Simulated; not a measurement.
**B4Te3Cl: one candidate of a structure search**

Aim: relax a trial structure of B4Te3Cl and see where it ends.

Program: an electronic-structure code. Level of theory: DFT PBE, scalar-relativistic, plane waves, PAW. These are calculated values, not measurements.

**1. The starting structure**

It takes space group P6/mmm (No. 191, hexagonal). Conventional cell: a = 6.124 Å, b = 6.124 Å, c = 4.995 Å, α = 90.00°, β = 90.00°, γ = 120.00°. B (site symmetry -6m2) is surrounded by 3 Te at 1.77 Å. B (site symmetry -6m2) is surrounded by 2 B at 2.50 Å. Around Te (site symmetry mmm) lie 2 B at 1.77 Å. Cl (site symmetry 6/mmm) has 6 Te at 3.06 Å as nearest neighbours.

Structure file:

```cif
data_structure
_symmetry_space_group_name_H-M 'P6/mmm'
_symmetry_Int_Tables_number 191
_cell_length_a 6.1235
_cell_length_b 6.1235
_cell_length_c 4.9951
_cell_angle_alpha 90.000
_cell_angle_beta 90.000
_cell_angle_gamma 120.000
_cell_volume 162.21
loop_
_atom_site_label
_atom_site_type_symbol
_atom_site_symmetry_multiplicity
_atom_site_Wyckoff_symbol
_atom_site_fract_x
_atom_site_fract_y
_atom_site_fract_z
_atom_site_occupancy
B1 B 2 c 0.33333 0.66667 0.00000 1
B2 B 2 d 0.33333 0.66667 0.50000 1
Te1 Te 3 f 0.50000 0.00000 0.00000 1
Cl1 Cl 1 a 0.00000 0.00000 0.00000 1
```

A structure generator made this guess: random cell by space group and Wyckoff sites (P6/mmm, No. 191). Lengths come from tabulated atomic sizes and are only a guess.

**2. Probe: one point on a coarse mesh**

Input file input.yaml:

```yaml
crystal:
  lattice:
    - [6.1235134, 0.0, 0.0]
    - [-3.0617567, 5.30311817, 0.0]
    - [0.0, 0.0, 4.99507195]
  atoms:
    - { symbol: B, position: [0.33333333, 0.66666667, 0.0] }
    - { symbol: B, position: [0.66666667, 0.33333333, 0.0] }
    - { symbol: B, position: [0.33333333, 0.66666667, 0.5] }
    - { symbol: B, position: [0.66666667, 0.33333333, 0.5] }
    - { symbol: Te, position: [0.5, 0.0, 0.0] }
    - { symbol: Te, position: [0.0, 0.5, 0.0] }
    - { symbol: Te, position: [0.5, 0.5, 0.0] }
    - { symbol: Cl, position: [0.0, 0.0, 0.0] }
basis:
  ecutwfc: 420
kpoints:
  mp_grid: { grid: [3, 3, 4] }
hamiltonian:
  xc: pbe
scf:
  occupations: { method: gaussian, width: 0.1 }
  lower_state_search: "off"
output:
  forces: true
  stress: true
  eigenvalues: true
```

Launch:

```sh
$ dft run input.yaml --threads 1 --pin off --max-ram 2048MiB --backend cpu --events-out ev --progress --plain --runs-dir out
```

The log of the run, cut to the lines that bear on the results:

```text
[...]
SCF converged after 9 iterations
Free energy (F): -22616.979796 eV
[...]
E sigma→0 (E₀):  -22616.956717 eV
Entropy (-TS):   -0.046158 eV (-5.770 meV/atom)
Fermi energy:    7.784175 eV
[...]
--- Forces (eV/Å), atoms counted from 1 ---
  atom   1  B     -0.00000000    -0.00000000     0.00000000
  atom   2  B     -0.00000000     0.00000000     0.00000000
  atom   3  B      0.00000000     0.00000000     0.00000000
  atom   4  B     -0.00000000    -0.00000000     0.00000000
  atom   5  Te    -0.00000000     0.00000000     0.00000000
  atom   6  Te     0.00000000    -0.00000000     0.00000000
  atom   7  Te     0.00000000     0.00000000     0.00000000
  atom   8  Cl    -0.00000000    -0.00000000     0.00000000
[...]
--- Stress (GPa, compression-positive) ---
       65.818511       0.000000       0.000000
        0.000000      65.818511       0.000000
        0.000000       0.000000      -2.058911
  P = ⅓ Tr σ = 43.1927 GPa (431.927 kbar)
--- Band table (eV; the first three rows and the last of 9) ---
[...]
```

Run time: 2.4 s. Hardware: 1 thread of Intel Xeon 6975P-C (Granite Rapids), shared host; peak memory 0.47 GiB.

The probe gives pressure 43.2 GPa, largest force 0.00 eV/Å, gap on this mesh none (metal). A cheap, loose relaxation comes first.

(Continued in part 2 of 4.)
